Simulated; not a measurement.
# Sc4H: a trial structure relaxed, part 3 of 3

The task: take a trial cell of Sc4H to zero force and stress.

DFT PBE, scalar-relativistic, plane waves, PAW. The steps go on from the part before.

## (5) Changed: hubbard.sites [{species: Sc, l: d, u_eff: 5.0}], hubbard.double_counting amf, occupations.method cold, occupations.width 0.01

Input file input.yaml:

```yaml
crystal:
  lattice:
    - [-2.9402313085, 2.9402313085, 2.9402313085]
    - [2.9402313085, -2.9402313085, 2.9402313085]
    - [2.9402313085, 2.9402313085, -2.9402313085]
  atoms:
    - { symbol: Sc, position: [0.5, 0.5, 0.5] }
    - { symbol: Sc, position: [0.0, 0.0, 0.5] }
    - { symbol: Sc, position: [0.0, 0.5, 0.0] }
    - { symbol: Sc, position: [0.5, 0.0, 0.0] }
    - { symbol: H, position: [0.0, 0.0, 0.0] }
basis:
  ecutwfc: 420
kpoints:
  mp_grid: { grid: [10, 10, 10] }
hamiltonian:
  xc: pbe
  hubbard: { sites: [{ species: Sc, l: d, u_eff: 5.0 }], double_counting: amf }
scf:
  occupations: { method: cold, width: 0.01 }
output:
  forces: true
  eigenvalues: true
  stress: true
relax:
  adjacent_minimum: "off"
  f_tol: 0.01
  max_steps: 80
  cell: { stress_tol: 0.05 }
```

Launch:

```console
> dft run input.yaml --threads 1 --pin off --max-ram 2048MiB --backend cpu --events-out ev --progress --plain --runs-dir out
```

What it wrote:

```text
Warning: RAYON_NUM_THREADS=1 ignored (pool sized by the plan → 1); use --threads N
Sc: projections on atomic orbitals take those of the free atom [Ne] 3s2 3p6 3d1 4s2, of charge +0.00 (hamiltonian.pseudopotentials.projection_atoms); the dataset's partial waves leave at most 3.7e-7 of an orbital's norm unspanned inside its sphere
H: projections on atomic orbitals take those of the free atom 1s1, of charge +0.00 (hamiltonian.pseudopotentials.projection_atoms); the dataset's partial waves leave at most 1.2e-11 of an orbital's norm unspanned inside its sphere
Engine: dft, x86_64-unknown-linux-gnu
Pseudopotentials: kind: paw
Pseudopotential: Sc, paw, valence charge 11, recommended cutoff 420 eV (normal), Sc.paw
Pseudopotential: H, paw, valence charge 1, recommended cutoff 420 eV (normal), H.paw
Functional definition: PBE
  parameter kappa = 0.804
  parameter beta = 0.06672455060314922
  exchange = pbe_x(kappa = kappa, mu = beta*pi^2/3)
  correlation = pbe_c(beta = beta)
Crystal: 5 atoms, lattice volume = 101.673 Å³
Basis set: ecut = 420 eV, 1985 PW (Γ), exchange–correlation on 72×72×72 points (8 copies of the dense FFT grid, shifted against one another)
Bands: 28, of which v1, the nominal top of the filled ones, is band 23 counted from 1 (22 counted from 0)
Symmetry: 48 space group operations
Space group: Im-3m (ITA 229), of the structure as read, at distance tolerance 4.7e-5 Å
k-points: 47 of 1000
Non-local potential: Sc, projectors of the file, l = 0: 3, l = 1: 2, l = 2: 3, l = 3: 1
Non-local potential: H, projectors of the file, l = 0: 2, l = 1: 1
PAW form: soft (Blöchl's): semilocal exchange-correlation on the pseudo side does not see the compensation charge
PAW one-centre angular grid: Sc, 590 points (default); XC on 64 Gauss nodes
PAW one-centre angular grid: H, 110 points (default); XC on 64 Gauss nodes
Initial density: superposition of atomic densities (chi_scale 0.1, normalization cell, long waves of neutral atoms under a Hubbard term (reshape's long-wave potential 0.01 eV rms, cloud 2.01 Å wide))
Initial wavefunctions: pseudopotential atomic-orbital guess
Functional: x = pbe(κ = 0.804, μ = 0.2195149727645171), c = pbe(β = 0.06672455060314922)
iter 1 solved again at ethr=8.66e-4 eV; its pass at ethr=3.10e-3 eV (dr2=3.90e-1 eV) is discarded
SCF iter   1: F=—  HF=-8556.483539 eV  |F-HF|=—  |Δ(HF+E_count)|=         —  Δρ=1.79e-2  dr2=3.94e-1  ethr=8.66e-4  ⟨swp⟩=1.0  Hψ=7040  notcnv=0
preconditioner: auto → Kerker (q_TF=auto, 2.382 Å⁻¹)  [metal: Δε(μ)=0.002 eV  Ē_g=2.642 eV  σ=0.010 eV  W_gap=0.12  n_scr=18 (ndim 8)  ℏωp=13.3 eV  f_vac=0.000  D(μ)=12.88/eV (n_scr^D=200)]
SCF iter   2: F=—  HF=-8556.457773 eV  |F-HF|=—  |Δ(HF+E_count)|=   2.58e-2  S|Δr|=    0.00e0  Δρ=9.32e-3  dr2=9.49e-2  ethr=8.66e-4  ⟨swp⟩=2.2  Hψ=1888  notcnv=0
SCF iter   3: F=—  HF=-8556.536654 eV  |F-HF|=—  |Δ(HF+E_count)|=   7.89e-2  S|Δr|=    0.00e0  Δρ=4.30e-3  dr2=9.75e-3  ethr=2.11e-4  ⟨swp⟩=2.8  Hψ=2272  notcnv=0  defer=27
SCF iter   4: F=—  HF=-8556.566490 eV  |F-HF|=—  |Δ(HF+E_count)|=   2.98e-2  S|Δr|=    0.00e0  Δρ=2.82e-3  dr2=6.88e-3  ethr=2.17e-5  ⟨swp⟩=6.0  Hψ=9490  notcnv=0  defer=76
automatic band count: the SCF goes on with 33 bands, as 28 were too few: the levels above may hold too much charge
SCF iter   5: F=—  HF=-8556.582881 eV  |F-HF|=—  |Δ(HF+E_count)|=   1.64e-2  S|Δr|=    0.00e0  Δρ=1.40e-3  dr2=3.11e-3  ethr=1.53e-5  ⟨swp⟩=3.4  Hψ=3376  notcnv=0  defer=170
SCF iter   6: F=—  HF=-8556.584138 eV  |F-HF|=—  |Δ(HF+E_count)|=   1.26e-3  S|Δr|=    0.00e0  Δρ=7.38e-4  dr2=3.84e-4  ethr=6.92e-6  ⟨swp⟩=2.3  Hψ=2778  notcnv=0  defer=170
SCF iter   7: F=—  HF=-8556.584705 eV  |F-HF|=—  |Δ(HF+E_count)|=   5.67e-4  S|Δr|=    0.00e0  Δρ=4.11e-4  dr2=1.15e-4  ethr=8.54e-7  ⟨swp⟩=2.1  Hψ=2768  notcnv=0  defer=170
SCF iter   8: F=—  HF=-8556.584961 eV  |F-HF|=—  |Δ(HF+E_count)|=   2.57e-4  S|Δr|=    0.00e0  Δρ=2.40e-4  dr2=4.24e-5  ethr=2.54e-7  ⟨swp⟩=2.0  Hψ=1663  notcnv=0  defer=170
SCF iter   9: F=—  HF=-8556.585042 eV  |F-HF|=—  |Δ(HF+E_count)|=   8.12e-5  S|Δr|=    0.00e0  Δρ=1.20e-4  dr2=1.18e-5  ethr=9.42e-8  ⟨swp⟩=2.0  Hψ=1797  notcnv=0  defer=170
SCF iter  10: F=—  HF=-8556.585064 eV  |F-HF|=—  |Δ(HF+E_count)|=   2.20e-5  S|Δr|=    0.00e0  Δρ=3.29e-5  dr2=7.98e-7  ethr=2.62e-8  ⟨swp⟩=2.3  Hψ=2239  notcnv=0  defer=170
SCF iter  11: F=-8556.585066 eV  HF=-8556.585066 eV  |F-HF|=2.71e-8  |Δ(HF+E_count)|=   1.63e-6  S|Δr|=    0.00e0  Δρ=4.38e-6  dr2=1.06e-8  ethr=2.22e-10  ⟨swp⟩=6.5  Hψ=6591  notcnv=0
SCF 1 converged in 11 iterations: F = -8556.585066 eV  dr2 = 1.06e-8
relax step   1: F+E_penalty+E_count = -8556.58506587 eV  Δ(F+E_penalty+E_count) = +0.000e0 eV  max|allowed force component| = 1.189e-29 eV/Å  Δτ_max = 0.0000 Å  P = +0.955 GPa  Ω = 101.673 Å³  (11 SCF iters, dr2 threshold 1.00e-7 eV, accepted)
Crystal: 5 atoms, lattice volume = 104.822 Å³
Basis set: ecut = 420 eV, 2093 PW (Γ), exchange–correlation on 72×72×72 points (8 copies of the dense FFT grid, shifted against one another)
Bands: 33, of which v1, the nominal top of the filled ones, is band 23 counted from 1 (22 counted from 0)
Initial density: handed on by an earlier stage of this run
Initial wavefunctions: those handed on with the density
iter 1 solved again at ethr=6.09e-7 eV; its pass at ethr=3.10e-3 eV (dr2=2.74e-4 eV) is discarded
SCF iter   1: F=—  HF=-8556.590220 eV  |F-HF|=—  |Δ(HF+E_count)|=         —  Δρ=6.20e-4  dr2=2.54e-4  ethr=6.09e-7  ⟨swp⟩=2.6  Hψ=8664  notcnv=0
preconditioner: auto → Kerker (q_TF=auto, 2.370 Å⁻¹)  [metal: Δε(μ)=0.005 eV  Ē_g=3.247 eV  σ=0.010 eV  W_gap=0.27  n_scr=18 (ndim 8)  ℏωp=13.1 eV  f_vac=0.000  D(μ)=13.90/eV (n_scr^D=200)]
SCF iter   2: F=—  HF=-8556.590521 eV  |F-HF|=—  |Δ(HF+E_count)|=   3.01e-4  S|Δr|=    0.00e0  Δρ=3.61e-4  dr2=8.40e-5  ethr=5.65e-7  ⟨swp⟩=2.1  Hψ=2054  notcnv=0
SCF iter   3: F=—  HF=-8556.591286 eV  |F-HF|=—  |Δ(HF+E_count)|=   7.66e-4  S|Δr|=    0.00e0  Δρ=5.06e-4  dr2=2.40e-4  ethr=1.87e-7  ⟨swp⟩=2.3  Hψ=2163  notcnv=0
SCF iter   4: F=—  HF=-8556.591198 eV  |F-HF|=—  |Δ(HF+E_count)|=   8.85e-5  S|Δr|=    0.00e0  Δρ=5.29e-4  dr2=2.70e-4  ethr=1.87e-7  ⟨swp⟩=1.1  Hψ=1554  notcnv=0
SCF iter   5: F=—  HF=-8556.591289 eV  |F-HF|=—  |Δ(HF+E_count)|=   9.08e-5  S|Δr|=    0.00e0  Δρ=4.05e-4  dr2=1.06e-4  ethr=1.87e-7  ⟨swp⟩=2.0  Hψ=1868  notcnv=0
SCF iter   6: F=—  HF=-8556.590444 eV  |F-HF|=—  |Δ(HF+E_count)|=   8.44e-4  S|Δr|=    0.00e0  Δρ=3.43e-4  dr2=1.17e-4  ethr=1.87e-7  ⟨swp⟩=3.4  Hψ=3067  notcnv=0
SCF iter   7: F=—  HF=-8556.589673 eV  |F-HF|=—  |Δ(HF+E_count)|=   7.72e-4  S|Δr|=    0.00e0  Δρ=5.49e-4  dr2=2.86e-4  ethr=1.87e-7  ⟨swp⟩=3.3  Hψ=2961  notcnv=0  recentre
SCF iter   8: F=—  HF=-8556.591408 eV  |F-HF|=—  |Δ(HF+E_count)|=   1.74e-3  S|Δr|=    0.00e0  Δρ=4.38e-4  dr2=1.87e-4  ethr=1.87e-7  ⟨swp⟩=2.9  Hψ=3351  notcnv=0
SCF iter   9: F=—  HF=-8556.590718 eV  |F-HF|=—  |Δ(HF+E_count)|=   6.90e-4  S|Δr|=    0.00e0  Δρ=4.30e-4  dr2=1.88e-4  ethr=1.87e-7  ⟨swp⟩=2.1  Hψ=2082  notcnv=0  defer=1
SCF iter  10: F=—  HF=-8556.587961 eV  |F-HF|=—  |Δ(HF+E_count)|=   2.76e-3  S|Δr|=    0.00e0  Δρ=9.44e-4  dr2=8.13e-4  ethr=1.87e-7  ⟨swp⟩=3.1  Hψ=3433  notcnv=0  defer=1  recentre
SCF iter  11: F=—  HF=-8556.592004 eV  |F-HF|=—  |Δ(HF+E_count)|=   4.04e-3  S|Δr|=    0.00e0  Δρ=7.89e-5  dr2=5.31e-6  ethr=1.87e-7  ⟨swp⟩=3.7  Hψ=3804  notcnv=0  defer=1
SCF iter  12: F=—  HF=-8556.591973 eV  |F-HF|=—  |Δ(HF+E_count)|=   3.17e-5  S|Δr|=    0.00e0  Δρ=1.39e-4  dr2=1.63e-5  ethr=1.18e-8  ⟨swp⟩=2.0  Hψ=2112  notcnv=0  defer=3
SCF iter  13: F=—  HF=-8556.591850 eV  |F-HF|=—  |Δ(HF+E_count)|=   1.23e-4  S|Δr|=    0.00e0  Δρ=2.52e-4  dr2=5.23e-5  ethr=1.18e-8  ⟨swp⟩=3.0  Hψ=2938  notcnv=0  defer=3  recentre
SCF iter  14: F=—  HF=-8556.592015 eV  |F-HF|=—  |Δ(HF+E_count)|=   1.65e-4  S|Δr|=    0.00e0  Δρ=2.24e-5  dr2=3.80e-7  ethr=1.11e-9  ⟨swp⟩=5.8  Hψ=7382  notcnv=0
SCF iter  15: F=—  HF=-8556.592013 eV  |F-HF|=—  |Δ(HF+E_count)|=   2.26e-6  S|Δr|=    0.00e0  Δρ=3.26e-5  dr2=7.93e-7  ethr=8.45e-10  ⟨swp⟩=2.1  Hψ=2472  notcnv=0  recentre
SCF iter  16: F=-8556.592016 eV  HF=-8556.592016 eV  |F-HF|=3.96e-8  |Δ(HF+E_count)|=   2.89e-6  S|Δr|=    0.00e0  Δρ=6.38e-6  dr2=3.50e-8  ethr=8.45e-10  ⟨swp⟩=2.6  Hψ=5439  notcnv=0
SCF 2 converged in 16 iterations: F = -8556.592016 eV  dr2 = 3.50e-8
relax step   2: F+E_penalty+E_count = -8556.59201558 eV  Δ(F+E_penalty+E_count) = -6.950e-3 eV  max|allowed force component| = 1.649e-29 eV/Å  Δτ_max = 0.0000 Å  P = -0.100 GPa  Ω = 104.822 Å³  energy of the carried Pulay correction = -7.782e-4 eV  (16 SCF iters, dr2 threshold 5.00e-7 eV, accepted)
Crystal: 5 atoms, lattice volume = 104.514 Å³
iter 1 solved again at ethr=8.15e-9 eV; its pass at ethr=3.10e-3 eV (dr2=3.67e-6 eV) is discarded
SCF iter   1: F=—  HF=-8556.592167 eV  |F-HF|=—  |Δ(HF+E_count)|=         —  Δρ=5.73e-5  dr2=2.05e-6  ethr=8.15e-9  ⟨swp⟩=2.2  Hψ=7043  notcnv=0
preconditioner: auto → Kerker (q_TF=auto, 2.371 Å⁻¹)  [metal: Δε(μ)=0.005 eV  Ē_g=3.261 eV  σ=0.010 eV  W_gap=0.34  n_scr=18 (ndim 8)  ℏωp=13.1 eV  f_vac=0.000  D(μ)=14.11/eV (n_scr^D=200)]
SCF iter   2: F=—  HF=-8556.592169 eV  |F-HF|=—  |Δ(HF+E_count)|=   1.88e-6  S|Δr|=    0.00e0  Δρ=3.20e-5  dr2=6.35e-7  ethr=4.55e-9  ⟨swp⟩=2.0  Hψ=1639  notcnv=0
SCF iter   3: F=—  HF=-8556.592170 eV  |F-HF|=—  |Δ(HF+E_count)|=   1.22e-6  S|Δr|=    0.00e0  Δρ=6.71e-6  dr2=6.08e-8  ethr=1.41e-9  ⟨swp⟩=2.0  Hψ=1885  notcnv=0
SCF iter   4: F=-8556.592170 eV  HF=-8556.592170 eV  |F-HF|=1.13e-8  |Δ(HF+E_count)|=   6.43e-8  S|Δr|=    0.00e0  Δρ=2.67e-6  dr2=1.95e-8  ethr=5.61e-11  ⟨swp⟩=5.9  Hψ=5142  notcnv=0
SCF 3 converged in 4 iterations: F = -8556.592170 eV  dr2 = 1.95e-8
relax step   3: F+E_penalty+E_count = -8556.59216985 eV  Δ(F+E_penalty+E_count) = -1.543e-4 eV  max|allowed force component| = 7.247e-29 eV/Å  Δτ_max = 0.0000 Å  P = +0.018 GPa  Ω = 104.514 Å³  energy of the carried Pulay correction = -7.031e-4 eV  (4 SCF iters, dr2 threshold 2.52e-8 eV, accepted)
Initial wavefunctions: pseudopotential atomic-orbital guess (no wavefunctions were taken with the density)
iter 1 solved again at ethr=2.00e-8 eV; its pass at ethr=3.10e-3 eV (dr2=9.01e-6 eV) is discarded
SCF iter   1: F=—  HF=-8556.592886 eV  |F-HF|=—  |Δ(HF+E_count)|=         —  Δρ=6.49e-5  dr2=3.57e-7  ethr=2.00e-8  ⟨swp⟩=3.0  Hψ=9433  notcnv=0
preconditioner: auto → Kerker (q_TF=auto, 2.371 Å⁻¹)  [metal: Δε(μ)=0.005 eV  Ē_g=3.261 eV  σ=0.010 eV  W_gap=0.33  n_scr=18 (ndim 8)  ℏωp=13.1 eV  f_vac=0.000  D(μ)=14.24/eV (n_scr^D=200)]
SCF iter   2: F=—  HF=-8556.592892 eV  |F-HF|=—  |Δ(HF+E_count)|=   6.63e-6  S|Δr|=    0.00e0  Δρ=3.37e-5  dr2=1.00e-7  ethr=7.94e-10  ⟨swp⟩=3.0  Hψ=2644  notcnv=0
SCF iter   3: F=—  HF=-8556.592895 eV  |F-HF|=—  |Δ(HF+E_count)|=   2.47e-6  S|Δr|=    0.00e0  Δρ=2.05e-6  dr2=1.66e-9  ethr=2.23e-10  ⟨swp⟩=2.4  Hψ=2015  notcnv=0
SCF iter   4: F=—  HF=-8556.592895 eV  |F-HF|=—  |Δ(HF+E_count)|=   2.84e-9  S|Δr|=    0.00e0  Δρ=4.20e-7  dr2=2.94e-10  ethr=3.68e-12  ⟨swp⟩=2.4  Hψ=1761  notcnv=0
SCF iter   5: F=-8556.592895 eV  HF=-8556.592895 eV  |F-HF|=2.55e-11  |Δ(HF+E_count)|=  3.26e-10  S|Δr|=    0.00e0  Δρ=1.32e-7  dr2=9.30e-12  ethr=1.00e-12  ⟨swp⟩=3.0  Hψ=4741  notcnv=0
SCF 4 converged in 5 iterations: F = -8556.592895 eV  dr2 = 9.30e-12
relax step   4: F+E_penalty+E_count = -8556.59289462 eV  Δ(F+E_penalty+E_count) = -7.248e-4 eV  max|allowed force component| = 4.813e-29 eV/Å  Δτ_max = 0.0000 Å  P = +0.019 GPa  Ω = 104.514 Å³  stress off target by 1.93e-2 GPa  SCF on the basis re-selected at this cell (its energy is not comparable with the rows above)  (5 SCF iters)
basis re-selected at this cell: Δ(F+E_penalty+E_count) = -7.248e-4 eV, ΔP = +0.001 GPa vs the last step (what re-selecting the basis moved, of the pressure what is left beyond the Pulay correction that the steps carried, after the strain that the cell walked since its last selection, with what the two solves' SCF thresholds leave and, on support functions, any second-order correction that the steps lacked; it is no measure of the basis error at this ecutwfc). This SCF's stress stands 1.93e-2 GPa from its target on what of the cell is left free (relax.cell.stress_tol is 5.00e-2 GPa) and its largest allowed force component is 4.81e-29 eV/Å (relax.f_tol is 1.00e-2 eV/Å): within both
SCF converged after 5 iterations
Stability not checked: this state was not tested for a lower state beside it, because cold or Methfessel-Paxton smearing, or corrected tetrahedra, fill the levels in a way that the test cannot read (fill_not_monotonic; see scf.lower_state_search)
Free energy (F): -8556.592895 eV
Harris-Foulkes:  -8556.592895 eV  (|F-HF|=2.55e-11)
Internal energy: -8556.592641 eV  (E = F + TS)
E sigma→0 (E₀):  -8556.592810 eV
Entropy (-TS):   -0.000254 eV (-0.051 meV/atom)
Fermi energy:    8.871956 eV
--- Per-component energies (eV) ---
  E_band       = -690.981491
  E_kinetic    = 1058.632932
  E_local      = -3560.833093  (includes V_loc(G=0)·N_el)
  E_nonlocal   = 343.028427
  E_hartree    = 1232.780906
  E_xc         = -424.613955
  E_vxc        = -526.056442  (∫ρ·V_xc dr)
  E_hubbard    = -0.476422  (on-site DFT+U / exact-exchange correction)
  E_vhub       = -0.952842  (the Hubbard potential's part of the band-sum identity)
  E_paw        = -3825.918517  (= ΣΔE_a)
  E_vpaw       = -470.361250  (= ΣTr[D̂ρ^β])
  E_aug_tail   = -0.000965  (compensation charges beyond the density's cutoff)
  E_ewald      = -3379.191954
  E_smearing   = -0.000254  (= −TS)
  E_closure    = -0.000000  (closes the sum)
  Σ components = -8556.592895   (vs F -8556.592895, Δ=0.00e0)
DFT+U double counting: amf (around mean field; hamiltonian.hubbard.double_counting)
--- Forces (eV/Å), atoms counted from 1 ---
  atom   1  Sc     0.00000000    -0.00000000     0.00000000
  atom   2  Sc     0.00000000     0.00000000    -0.00000000
  atom   3  Sc     0.00000000     0.00000000     0.00000000
  atom   4  Sc     0.00000000    -0.00000000    -0.00000000
  atom   5  H     -0.00000000     0.00000000     0.00000000
  max |Σ_I F_I| component: 2.04e-28 eV/Å
--- Stress (GPa, compression-positive) ---
        0.019265       0.000000      -0.000000
       -0.000000       0.019265      -0.000000
       -0.000000       0.000000       0.019265
  P = ⅓ Tr σ = 0.0193 GPa (0.193 kbar)
--- Band table (eV; the first three rows and the last of 47) ---
  k-point 0: bands = ["-40.5647", "-40.4446", "-40.4446", "-40.4446", "-19.4101", "-19.4101", "-19.4101", "-19.3804", "-19.3804", "-19.3804", "-18.9440", "-18.9440", "-18.9440", "-18.8737", "-18.8737", "-18.8197", "2.5204", "5.8695", "7.2406", "7.2406", "8.2846", "8.2846", "8.9365", "8.9365", "8.9365", "11.6576", "11.6576", "11.6576", "11.9303", "11.9303", "11.9303", "12.1008", "12.1008"]
  k-point 1: bands = ["-40.5617", "-40.4475", "-40.4445", "-40.4444", "-19.4063", "-19.4059", "-19.3969", "-19.3752", "-19.3745", "-19.3672", "-18.9571", "-18.9555", "-18.9417", "-18.8867", "-18.8799", "-18.8287", "2.5987", "5.9113", "7.2872", "7.2884", "8.3203", "8.3375", "8.8665", "8.9648", "8.9847", "11.2620", "11.2720", "11.4926", "11.5000", "11.8198", "11.8422", "11.9756", "12.0029"]
  k-point 2: bands = ["-40.5528", "-40.4559", "-40.4443", "-40.4438", "-19.4011", "-19.4005", "-19.3585", "-19.3539", "-19.3502", "-19.3289", "-18.9943", "-18.9886", "-18.9351", "-18.9245", "-18.9047", "-18.8483", "2.8205", "6.0148", "7.3911", "7.4253", "8.4111", "8.4942", "8.7044", "9.0266", "9.1181", "10.7125", "10.7349", "10.9452", "11.0352", "11.3717", "11.5131", "11.8208", "11.8649"]
  k-point 46: bands = ["-40.5098", "-40.5098", "-40.5098", "-40.3815", "-19.4841", "-19.4841", "-19.4441", "-19.3282", "-19.3282", "-19.3282", "-18.9169", "-18.9169", "-18.9169", "-18.8800", "-18.8800", "-18.8800", "4.3840", "6.9674", "6.9674", "6.9674", "8.3769", "8.3769", "8.6819", "8.6819", "8.6819", "8.8184", "8.8184", "8.8184", "11.3517", "11.3517", "11.3517", "11.5409", "11.5409"]
Occupation matrices written to <dir>
--- Relaxed structure (3 steps of the walk, 3 accepted, 1 SCFs on fresh bases) ---
  F+E_penalty+E_count = -8556.59289462 eV   max|allowed force component| = 4.813e-29 eV/Å   (the final SCF, on the basis selected at the relaxed cell)
  cell:  # Å, volume = 104.5136 Å³
    - [-2.96736480682488, 2.96736480682488, 2.96736480682488]
    - [2.96736480682488, -2.96736480682488, 2.96736480682488]
    - [2.96736480682488, 2.96736480682488, -2.96736480682488]
  atoms:
    - { symbol: Sc, position: [0.49999999999999994, 0.49999999999999994, 0.49999999999999994] }
    - { symbol: Sc, position: [0.0, 0.0, 0.49999999999999994] }
    - { symbol: Sc, position: [0.0, 0.49999999999999994, 0.0] }
    - { symbol: Sc, position: [0.49999999999999994, 0.0, 0.0] }
    - { symbol: H, position: [-4.093916733125838e-37, -7.300818173906948e-36, -7.710209847207958e-36] }
```

Run time: 76 s. Hardware: 1 thread of Intel Xeon Platinum 8375C at 2.90GHz (Ice Lake), shared host; peak memory 0.6 GiB.

| run | ending | energy change | pressure (GPa) | gap (eV) | force (eV/Å) | cycles | time |
| --- | --- | --- | --- | --- | --- | --- | --- |
| step 4 | converged | 0 | 0.0 | 0.00 | 0.00 | - | 35 s |
| variant | converged | -40.3 meV/atom (σ→0) (U changed: no physical gain or loss) | 0.0 | 0.00 | 0.00 | 36 | 76 s |

Changing the Hubbard U and smearing moves the energy by -40.3 meV/atom (σ→0 values), and the final volume goes from 102.35 to 104.51 Å³. The U term adds an energy of its own, so the shift says nothing about which run is better. Cost: 76 s against 35 s.

## (6) What came out

What follows sums up all 3 parts. Changes of volume or cell count from the first structure of part 1.

| quantity | value |
| --- | --- |
| symmetry at the end (tolerance 0.05 Å) | space group Im-3m (No. 229) |
| conventional cell | a = 5.894 Å, b = 5.894 Å, c = 5.894 Å, α = 90.00°, β = 90.00°, γ = 90.00° |
| volume | 20.47 Å³/atom |
| energy over the elements (uncorrected; H, N, O, F and Cl as molecules) | +0.54 eV/atom |
| gap on the mesh | none (metal) |

In words: The space group Im-3m (No. 229) is kept, and the volume per atom grows by 25.1 % from the first guess. The formation energy is positive, so the separate elements lie lower. No finished test with a distortion of lower symmetry is shown, so the end may be a saddle point.
